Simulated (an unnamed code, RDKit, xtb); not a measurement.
**C3H8O2SSi: ranking a sample of isomers**

Which of a sample of isomers of C3H8O2SSi is the most stable in the gas at 298.15 K, and what are its properties? The sample is small against all isomers, and the most stable one of this formula need not be in it.

The funnel: GFN2-xTB relaxations, single points with a density functional, relaxations at PBE0-D3(BJ)/def2-SVP, harmonic vibrations (at GFN2-xTB), and a last energy at a higher level. All values are calculated.

### Step 1. Candidates

Isomers were taken from a list of plausible structures; this is a sample, not all of them. That gives 14 candidates.

```csv
label,SMILES,spin
c033,SC1CO[SiH2]OC1,singlet
c052,CS[SiH2]OCC=O,singlet
c091,O=[S@@]1CC[C@@H]1O[SiH3],singlet
c225,O[Si@@H]1C[C@@H](S)CO1,singlet
c241,CS[SiH]1OCCO1,singlet
c405,COC(=O)[SiH2]SC,singlet
c418,O[SiH](O)SC1CC1,singlet
c483,COC(=S)CO[SiH3],singlet
c519,CS[SiH2]OC(C)=O,singlet
c602,O[SiH2]O[C@@H]1CCS1,singlet
c682,C=C(O[SiH2]O)SC,singlet
c746,C=CSC[SiH](O)O,singlet
c993,CC(=S)OCO[SiH3],singlet
c999,CS[Si@H](O)CC=O,singlet
```

Candidates are built by distance geometry, with a force field where one applies, in up to four conformers (letters a to d).

### Step 2. Cheap relaxation of all starts

All 47 starts are relaxed the same way. One of them, c993d (taken from a list of plausible isomers, embedded by distance geometry and MMFF94), in full:

start.xyz

```xyz
15
c993d
C     -3.137233     0.427992    -1.096788
C     -1.661713     0.580752    -1.359587
C      0.497060    -0.373666    -0.769657
O     -0.921299    -0.317673    -0.649623
O      1.034126    -1.455899     0.041735
S     -1.055456     1.744478    -2.353194
Si     1.190874    -1.176244     1.676639
H     -3.393006     0.930409    -0.134658
H     -3.371463    -0.631039    -0.986986
H     -3.754775     0.859428    -1.887901
H      0.779367    -0.627293    -1.775061
H      0.961482     0.629631    -0.465824
H     -0.117365    -0.956239     2.290157
H      2.055570     0.016400     1.918274
H      1.823065    -2.439628     2.306064
```

Run with:

```sh
$ xtb start.xyz --gfn 2 --opt
```

The program printed, cut to the lines that bear on the results:

```text
* xtb version 6.7.1
[...]
          :  # basis functions                  48          :
[...]
          :  # electrons                        42          :
[...]
          :  Hamiltonian                  GFN2-xTB          :
[...]
          :  net charge                          0          :
          :  unpaired electrons                  0          :
[...]
   *** convergence criteria satisfied after 12 iterations ***
[...]
   *** GEOMETRY OPTIMIZATION CONVERGED AFTER 45 ITERATIONS ***
[...]
   *** convergence criteria satisfied after 3 iterations ***
[...]
         ::                     SUMMARY                     ::
         :::::::::::::::::::::::::::::::::::::::::::::::::::::
         :: total energy             -23.660412766172 Eh    ::
         :: gradient norm              0.000328680084 Eh/a0 ::
         :: HOMO-LUMO gap              2.172950810683 eV    ::
         ::.................................................::
         :: SCC energy               -23.859544759987 Eh    ::
         :: -> isotropic ES            0.053957005953 Eh    ::
         :: -> anisotropic ES         -0.000686892293 Eh    ::
         :: -> anisotropic XC          0.001222161890 Eh    ::
         :: -> dispersion             -0.010871879599 Eh    ::
         :: repulsion energy           0.199131993815 Eh    ::
         :: add. restraining           0.000000000000 Eh    ::
         :: total charge               0.000000000000 e     ::
         :::::::::::::::::::::::::::::::::::::::::::::::::::::
[...]
        21        2.0000           -0.3699993             -10.0682 (HOMO)
        22                         -0.2901448              -7.8952 (LUMO)
[...]
     #   Z          covCN         q      C6AA      α(0)
     1   6          3.792    -0.126    22.919     6.818
     2   6          2.834     0.223    23.309     7.912
     3   6          3.676     0.239    17.089     5.923
     4   8          1.729    -0.250    18.138     5.750
     5   8          1.623    -0.376    20.406     6.097
     6  16          1.043    -0.325   153.207    20.934
     7  14          3.624     0.513    97.462    18.943
     8   1          0.925     0.081     1.972     2.196
     9   1          0.925     0.085     1.931     2.173
    10   1          0.925     0.085     1.930     2.172
    11   1          0.923     0.044     2.395     2.420
    12   1          0.923     0.041     2.430     2.438
    13   1          0.918    -0.079     4.881     3.455
    14   1          0.918    -0.082     4.977     3.489
[...]
     #   Z sym  total        # sym  WBO       # sym  WBO       # sym  WBO
 ---------------------------------------------------------------------------
     1   6      3.988 --     2      1.033    10      0.981     8      0.961
                             9      0.950
     2   6      3.916 --     6      1.667     4      1.165     1      1.033
     3   6      3.917 --     5      1.052    11      0.952    12      0.952
                             4      0.934
     4   8      2.352 --     2      1.165     3      0.934     6      0.161
     5   8      2.235 --     3      1.052     7      1.035
     6  16      1.937 --     2      1.667     4      0.161
     7  14      3.774 --     5      1.035    13      0.898    15      0.898
                            14      0.897
     8   1      0.993 --     1      0.961
     9   1      0.993 --     1      0.950
    10   1      0.992 --     1      0.981
[...]
molecular dipole:
                 x           y           z       tot (Debye)
 q only:       -0.520      -0.324       1.239
   full:       -0.517      -0.297       1.024       3.011
molecular quadrupole (traceless):
[...]
          | TOTAL ENERGY              -23.660412766172 Eh   |
          | GRADIENT NORM               0.000328680084 Eh/α |
          | HOMO-LUMO GAP               2.172950810683 eV   |
           -------------------------------------------------
[...]
```

Hardware: 4 threads of Arm Neoverse V2, shared host.

### Step 3. What the search left

47 of the 47 relaxations converged; 4 ended on a minimum already found. 43 distinct structures remain, the lowest 22 here:

```csv
label,start,SMILES after,spin,energy (kcal/mol)
c241a,drawn,CS[SiH]1OCCO1,singlet,0.0
c241b,drawn,CS[SiH]1OCCO1,singlet,0.7
c033a,drawn,SC1CO[SiH2]OC1,singlet,6.1
c033b,drawn,SC1CO[SiH2]OC1,singlet,6.4
c418a,drawn,O[SiH](O)SC1CC1,singlet,10.3
c602d,drawn,O[SiH2]O[C@@H]1CCS1,singlet,10.5
c418b,drawn,O[SiH](O)SC1CC1,singlet,10.6
c225b,drawn,O[Si@@H]1C[C@@H](S)CO1,singlet,11.3
c225a,drawn,O[Si@@H]1C[C@@H](S)CO1,singlet,11.6
c033c,drawn,SC1CO[SiH2]OC1,singlet,11.6
c602c,drawn,O[SiH2]O[C@@H]1CCS1,singlet,11.7
c602a,drawn,O[SiH2]O[C@@H]1CCS1,singlet,12.0
c418c,drawn,O[SiH](O)SC1CC1,singlet,12.1
c225c,drawn,O[Si@@H]1C[C@@H](S)CO1,singlet,12.2
c418d,drawn,O[SiH](O)SC1CC1,singlet,12.5
c519a,drawn,CS[SiH2]OC(C)=O,singlet,14.1
c519b,drawn,CS[SiH2]OC(C)=O,singlet,15.9
c519c,drawn,CS[SiH2]OC(C)=O,singlet,17.0
c682c,drawn,C=C(O[SiH2]O)SC,singlet,22.0
c682b,drawn,C=C(O[SiH2]O)SC,singlet,22.2
c682d,drawn,C=C(O[SiH2]O)SC,singlet,22.8
c682a,drawn,C=C(O[SiH2]O)SC,singlet,23.6
```

### Step 4. Screening with a density functional

A choice of the minima (the low ones first, few conformers of a pattern, up to a cap) and the lowest that fell apart get a single point at r2SCAN-D4/def2-SVP on the tight-binding geometry, and one at HF/STO-3G for comparison. The lowest singlets are also tried as triplets at the same geometry (label ending in t). Within 30 kcal/mol but not screened, among others: c033c, c602a, c418c, c225c, c418d, c519c, c682d, c682a. The first, c241a:

input.yaml

```yaml
crystal:
  periodic: [false, false, false]
  atoms:
    - {symbol: C, position_ang: [1.882406, -1.639075, 0.124439]}
    - {symbol: C, position_ang: [-2.319875, 1.034329, 0.561525]}
    - {symbol: C, position_ang: [-2.793826, 0.789809, -0.886975]}
    - {symbol: O, position_ang: [-1.108121, 0.359838, 0.743457]}
    - {symbol: O, position_ang: [-2.084976, -0.296041, -1.409083]}
    - {symbol: S, position_ang: [0.979292, -0.890443, -1.269070]}
    - {symbol: Si, position_ang: [-0.938748, -0.818760, -0.378013]}
    - {symbol: H, position_ang: [1.442138, -2.601177, 0.363647]}
    - {symbol: H, position_ang: [1.839045, -0.976234, 0.981289]}
    - {symbol: H, position_ang: [2.909638, -1.768050, -0.198361]}
    - {symbol: H, position_ang: [-1.307521, -2.113260, 0.180061]}
    - {symbol: H, position_ang: [-3.050342, 0.636312, 1.272213]}
    - {symbol: H, position_ang: [-2.160466, 2.094834, 0.764555]}
    - {symbol: H, position_ang: [-3.861779, 0.557363, -0.916245]}
    - {symbol: H, position_ang: [-2.599727, 1.662192, -1.518473]}
basis:
  gaussian: {orbitals: def2-SVP}
hamiltonian: {xc: {name: r2SCAN}, dispersion: d4}
scf: {lower_state_search: off}
```

Run with:

```sh
$ dft run input.yaml --threads 4 --pin off --max-ram 7830MiB --events-out events.jsonl --progress --plain --runs-dir runs
```

The program printed, cut to the lines that bear on the results:

```text
Warning: RAYON_NUM_THREADS=4 ignored (pool sized by the plan → 4); use --threads N
Functional definition: r2SCAN
  name "r2SCAN"
[...]
1625 factors; their error is unknown
[...]
mean field -26033.84466283 eV, -956.7261449852 hartree, gradient 3.9e-6 eV, S^2 0.000000; 0 other end points of the search recorded, 0 dependent functions left out
reference -26033.84467428 eV, -956.7261454061 hartree; 36, 36 occupied and 110, 110 virtual orbitals, 1625 factors
Total energy: -26033.94567517 eV, -956.7298571202 hartree
Checks for a lower state left out: stability, starts, cluster_reference, orbital_swaps, neighbouring_geometries, increment
```

Wall time 1.8 s (4 threads of Arm Neoverse V2, shared host); peak memory 0.21 GiB.

Relative energies in kcal/mol, each column from its lowest structure that stays in one piece:

```csv
label,SMILES,spin,GFN2-xTB,HF/STO-3G,r2SCAN-D4/def2-SVP
c241b,CS[SiH]1OCCO1,singlet,0.7,0.0,0.0
c418a,O[SiH](O)SC1CC1,singlet,10.3,50.0,0.5
c418b,O[SiH](O)SC1CC1,singlet,10.6,50.6,0.8
c225b,O[Si@@H]1C[C@@H](S)CO1,singlet,11.3,19.2,2.0
c241a,CS[SiH]1OCCO1,singlet,0.0,1.7,2.6
c519b,CS[SiH2]OC(C)=O,singlet,15.9,23.5,2.8
c225a,O[Si@@H]1C[C@@H](S)CO1,singlet,11.6,22.4,3.7
c519a,CS[SiH2]OC(C)=O,singlet,14.1,24.5,4.7
c033a,SC1CO[SiH2]OC1,singlet,6.1,27.3,18.5
c033b,SC1CO[SiH2]OC1,singlet,6.4,26.4,18.9
c602c,O[SiH2]O[C@@H]1CCS1,singlet,11.7,42.0,23.8
c602d,O[SiH2]O[C@@H]1CCS1,singlet,10.5,41.0,25.8
c682c,C=C(O[SiH2]O)SC,singlet,22.0,63.2,27.0
c682b,C=C(O[SiH2]O)SC,singlet,22.2,62.2,27.5
c418at,O[SiH](O)SC1CC1,triplet,–,–,125.0
c241bt,CS[SiH]1OCCO1,triplet,–,–,129.6
```

Measured from c241b, GFN2-xTB misplaces c602d by 16 kcal/mol against r2SCAN-D4/def2-SVP, so minima dropped on its energies alone could hide the lowest isomer.

### Step 5. Refinement at PBE0-D3(BJ)/def2-SVP

5 candidates are relaxed at PBE0-D3(BJ)/def2-SVP (chosen among the lowest in one piece, one conformer a pattern). The first, c241b:

input.yaml

```yaml
crystal:
  periodic: [false, false, false]
  atoms:
    - symbol: C
      position_ang: [-1.398948, 0.906006, 1.793360]
    - symbol: C
      position_ang: [2.256067, -0.313763, 0.328824]
    - symbol: C
      position_ang: [2.188305, 0.924707, -0.595352]
    - symbol: O
      position_ang: [1.023059, -0.969568, 0.272876]
    - symbol: O
      position_ang: [0.847613, 1.159578, -0.906769]
    - symbol: S
      position_ang: [-1.918994, 0.166124, 0.203613]
    - symbol: Si
      position_ang: [-0.041468, -0.200350, -0.705728]
    - symbol: H
      position_ang: [-0.816314, 1.800880, 1.601030]
    - symbol: H
      position_ang: [-2.306604, 1.158007, 2.329694]
    - symbol: H
      position_ang: [-0.821242, 0.177895, 2.353229]
    - symbol: H
      position_ang: [-0.261415, -0.926671, -1.939191]
    - symbol: H
      position_ang: [3.040619, -1.001621, 0.002580]
    - symbol: H
      position_ang: [2.444558, -0.023915, 1.367527]
    - symbol: H
      position_ang: [2.596305, 1.815589, -0.113388]
    - symbol: H
      position_ang: [2.737504, 0.734630, -1.522215]
basis:
  gaussian: {orbitals: def2-SVP}
hamiltonian: {xc: {name: PBE0}, dispersion: d3bj}
scf: {lower_state_search: off}
relax: {f_tol: 0.006}
```

Run with:

```sh
$ dft run input.yaml --threads 4 --pin off --max-ram 7830MiB --events-out events.jsonl --progress --plain --runs-dir runs
```

The program printed, cut to the lines that bear on the results:

```text
Warning: RAYON_NUM_THREADS=4 ignored (pool sized by the plan → 4); use --threads N
[...]
Functional definition: PBE0
  name "PBE0"
[...]
1559 factors; integrals over basis functions are off by at most 3.7e-4 eV
[...]
mean field -26024.15368162 eV, -956.3700079946 hartree, gradient 2.6e-6 eV, S^2 0.000000; 0 other end points of the search recorded, 0 dependent functions left out
[...]
reference -26024.15371142 eV, -956.3700090899 hartree; 36, 36 occupied and 110, 110 virtual orbitals, 1559 factors
relax step   1: F+E_penalty+E_count = -26024.50709886 eV  Δ(F+E_penalty+E_count) = +0.000e0 eV  max|allowed force component| = 1.397e0 eV/Å  Δτ_max = 0.0000 Å  (16 SCF iters, accepted)
[...]
relax step   4: F+E_penalty+E_count = -26024.64744554 eV  Δ(F+E_penalty+E_count) = -2.279e-2 eV  max|allowed force component| = 4.123e-1 eV/Å  Δτ_max = 0.2000 Å  (18 SCF iters, accepted)
[...]
Atom 6 at    -0.094411    -0.255632    -0.782424 Å, force     0.000418    -0.001056     0.001749 eV/Å
Atom 7 at    -0.603724     1.735180     1.435247 Å, force    -0.000035    -0.000641     0.000362 eV/Å
Atom 8 at    -2.093258     1.265353     2.311807 Å, force     0.000571    -0.000179    -0.000929 eV/Å
Atom 9 at    -0.657073     0.200594     2.379478 Å, force    -0.000457     0.001040    -0.000521 eV/Å
Atom 10 at    -0.461103    -0.865762    -2.082389 Å, force     0.000445    -0.000919    -0.000528 eV/Å
Atom 11 at     3.122346    -0.833731     0.301920 Å, force    -0.000909     0.000640    -0.000108 eV/Å
Atom 12 at     2.032045     0.007570     1.435736 Å, force     0.000094    -0.000059    -0.000235 eV/Å
Atom 13 at     2.560885     1.823032    -0.052058 Å, force     0.000426     0.000081    -0.000665 eV/Å
Atom 14 at     2.709144     0.743209    -1.465231 Å, force    -0.000331    -0.001325     0.000765 eV/Å
Dipole moment:     0.409490     0.194271     0.259184 e Å
Checks for a lower state left out: stability, starts, cluster_reference, orbital_swaps, neighbouring_geometries, increment
```

It took 26 s on 4 threads of Arm Neoverse V2, shared host; peak memory 0.39 GiB.

Energy change by step (eV): 0.0000, -0.0850, -0.1176, -0.1403, -0.1130, -0.1584, -0.1600, -0.1604, -0.1605, -0.1607, -0.1607, -0.1608, -0.1608.

After the run. Bond lengths: C2–C3 1.535 Å, C2–O4 1.413 Å, C3–O5 1.414 Å, C1–S6 1.825 Å, O4–Si7 1.678 Å, O5–Si7 1.679 Å, S6–Si7 2.111 Å, C1–H8 1.098 Å, C1–H9 1.098 Å, C1–H10 1.099 Å, Si7–H11 1.482 Å, C2–H12 1.101 Å, C2–H13 1.106 Å, C3–H14 1.101 Å, C3–H15 1.106 Å. Some angles: C2–C3–O5 107.2°, C3–C2–O4 107.2°, C2–O4–Si7 110.3°, C3–O5–Si7 109.8°, C1–S6–Si7 99.0°, O4–Si7–O5 95.8°, O4–Si7–S6 116.7°, O5–Si7–S6 110.8°, C2–C3–H14 111.8°, C2–C3–H15 110.6°.

### Step 6. The relaxed candidates

```csv
label,spin,r2SCAN-D4/def2-SVP (kcal/mol),"PBE0-D3(BJ)/def2-SVP, relaxed (kcal/mol)",time
c241b,singlet,0.0,0.0,26 s
c418a,singlet,0.5,1.9,23 s
c225b,singlet,2.0,2.8,21 s
c519b,singlet,2.8,5.8,27 s
c033a,singlet,18.5,18.8,27 s
```

c241b: Bond lengths: C2–C3 1.535 Å, C2–O4 1.413 Å, C3–O5 1.414 Å, C1–S6 1.825 Å, O4–Si7 1.678 Å, O5–Si7 1.679 Å, S6–Si7 2.111 Å, C1–H8 1.098 Å, C1–H9 1.098 Å, C1–H10 1.099 Å, Si7–H11 1.482 Å, C2–H12 1.101 Å, C2–H13 1.106 Å, C3–H14 1.101 Å, C3–H15 1.106 Å. Some angles: C2–C3–O5 107.2°, C3–C2–O4 107.2°, C2–O4–Si7 110.3°, C3–O5–Si7 109.8°, C1–S6–Si7 99.0°, O4–Si7–O5 95.8°, O4–Si7–S6 116.7°, O5–Si7–S6 110.8°, C2–C3–H14 111.8°, C2–C3–H15 110.6°.

c418a: Bond lengths: C1–C2 1.502 Å, C1–C3 1.499 Å, C2–C3 1.497 Å, C1–S6 1.801 Å, O4–Si7 1.651 Å, O5–Si7 1.657 Å, S6–Si7 2.143 Å, O4–H8 0.963 Å, Si7–H9 1.482 Å, O5–H10 0.961 Å, C1–H11 1.094 Å, C2–H12 1.093 Å, C2–H13 1.093 Å, C3–H14 1.093 Å, C3–H15 1.093 Å. Some angles: C1–C2–C3 60.0°, C2–C1–C3 59.9°, C2–C1–S6 120.8°, C3–C1–S6 118.0°, C1–C3–C2 60.2°, C1–S6–Si7 97.7°, O4–Si7–O5 108.3°, O4–Si7–S6 113.3°, O5–Si7–S6 106.3°, C1–C2–H12 117.5°.

c225b: Bond lengths: C1–C2 1.530 Å, C2–C3 1.535 Å, C3–O5 1.411 Å, C2–S6 1.818 Å, C1–Si7 1.887 Å, O4–Si7 1.655 Å, O5–Si7 1.681 Å, O4–H8 0.962 Å, Si7–H9 1.482 Å, C1–H10 1.099 Å, C1–H11 1.105 Å, C2–H12 1.105 Å, S6–H13 1.352 Å, C3–H14 1.101 Å, C3–H15 1.108 Å. Some angles: C1–C2–C3 107.2°, C1–C2–S6 116.6°, C3–C2–S6 112.9°, C2–C1–Si7 101.1°, C2–C3–O5 108.7°, C3–O5–Si7 113.2°, C1–Si7–O4 117.6°, C1–Si7–O5 94.8°, O4–Si7–O5 111.5°, C1–C2–H12 109.0°.

c519b: Bond lengths: C2–C3 1.497 Å, C2–O4 1.339 Å, C2–O5 1.207 Å, C1–S6 1.824 Å, O4–Si7 1.724 Å, S6–Si7 2.121 Å, C1–H8 1.098 Å, C1–H9 1.098 Å, C1–H10 1.099 Å, Si7–H11 1.483 Å, Si7–H12 1.487 Å, C3–H13 1.095 Å, C3–H14 1.100 Å, C3–H15 1.100 Å. Some angles: C3–C2–O4 113.1°, C3–C2–O5 125.5°, O4–C2–O5 121.3°, C2–O4–Si7 115.7°, C1–S6–Si7 99.6°, O4–Si7–S6 105.8°, C2–C3–H13 110.0°, C2–C3–H14 109.6°, C2–C3–H15 109.5°, S6–C1–H8 106.7°.

### Step 7. Vibrations and thermal terms

The lowest few in one piece go on as finalists (c033a drops out). In this search the thermal terms come from GFN2-xTB at its own nearest minimum. The first, c241b:

start.xyz

```xyz
15
c241b
C     -1.231665     0.889422     1.745366
C      2.165596    -0.293470     0.379587
C      2.132261     0.934028    -0.541031
O      1.106619    -1.142115    -0.015528
O      0.776887     1.177430    -0.863094
S     -1.895504     0.022420     0.282703
Si    -0.094411    -0.255632    -0.782424
H     -0.603724     1.735180     1.435247
H     -2.093258     1.265353     2.311807
H     -0.657073     0.200594     2.379478
H     -0.461103    -0.865762    -2.082389
H      3.122346    -0.833731     0.301920
H      2.032045     0.007570     1.435736
H      2.560885     1.823032    -0.052058
H      2.709144     0.743209    -1.465231
```

Run with:

```sh
$ xtb start.xyz --gfn 2 --ohess tight
```

The program printed, cut to the lines that bear on the results:

```text
* xtb version 6.7.1
[...]
          :  # basis functions                  48          :
[...]
          :  # electrons                        42          :
[...]
          :  Hamiltonian                  GFN2-xTB          :
[...]
          :  net charge                          0          :
          :  unpaired electrons                  0          :
[...]
   *** convergence criteria satisfied after 13 iterations ***
[...]
   *** GEOMETRY OPTIMIZATION CONVERGED AFTER 19 ITERATIONS ***
[...]
   *** convergence criteria satisfied after 3 iterations ***
[...]
         ::                     SUMMARY                     ::
         :::::::::::::::::::::::::::::::::::::::::::::::::::::
         :: total energy             -23.720809031631 Eh    ::
         :: gradient norm              0.000160656137 Eh/a0 ::
         :: HOMO-LUMO gap              4.659654687043 eV    ::
         ::.................................................::
         :: SCC energy               -23.918779572816 Eh    ::
         :: -> isotropic ES            0.064445631751 Eh    ::
         :: -> anisotropic ES         -0.001546971670 Eh    ::
         :: -> anisotropic XC          0.000605155955 Eh    ::
         :: -> dispersion             -0.011285429027 Eh    ::
         :: repulsion energy           0.197970541185 Eh    ::
         :: add. restraining           0.000000000000 Eh    ::
         :: total charge               0.000000000000 e     ::
         :::::::::::::::::::::::::::::::::::::::::::::::::::::
[...]
        21        2.0000           -0.3676284             -10.0037 (HOMO)
        22                         -0.1963892              -5.3440 (LUMO)
[...]
molecular dipole:
                 x           y           z       tot (Debye)
 q only:        0.732       0.132       0.152
   full:        1.547       0.280       0.294       4.064
molecular quadrupole (traceless):
[...]
          | TOTAL ENERGY              -23.720809031635 Eh   |
          | TOTAL ENTHALPY            -23.599570751375 Eh   |
          | TOTAL FREE ENERGY         -23.644644480974 Eh   |
          | GRADIENT NORM               0.000160670557 Eh/α |
[...]
```

### Step 8. Thermal terms of the finalists

As xtb prints them, at 298.15 K, with its own treatment of low modes:

```csv
label,SMILES,spin,lowest mode (cm⁻¹),zero-point (kcal/mol),G − E (kcal/mol)
c241b,CS[SiH]1OCCO1,singlet,37,69.8,47.8
c418a,O[SiH](O)SC1CC1,singlet,40,67.9,45.7
c225b,O[Si@@H]1C[C@@H](S)CO1,singlet,68,67.6,46.5
c519b,CS[SiH2]OC(C)=O,singlet,36,66.2,42.8
```

(Part 1 of 2 ends here.)
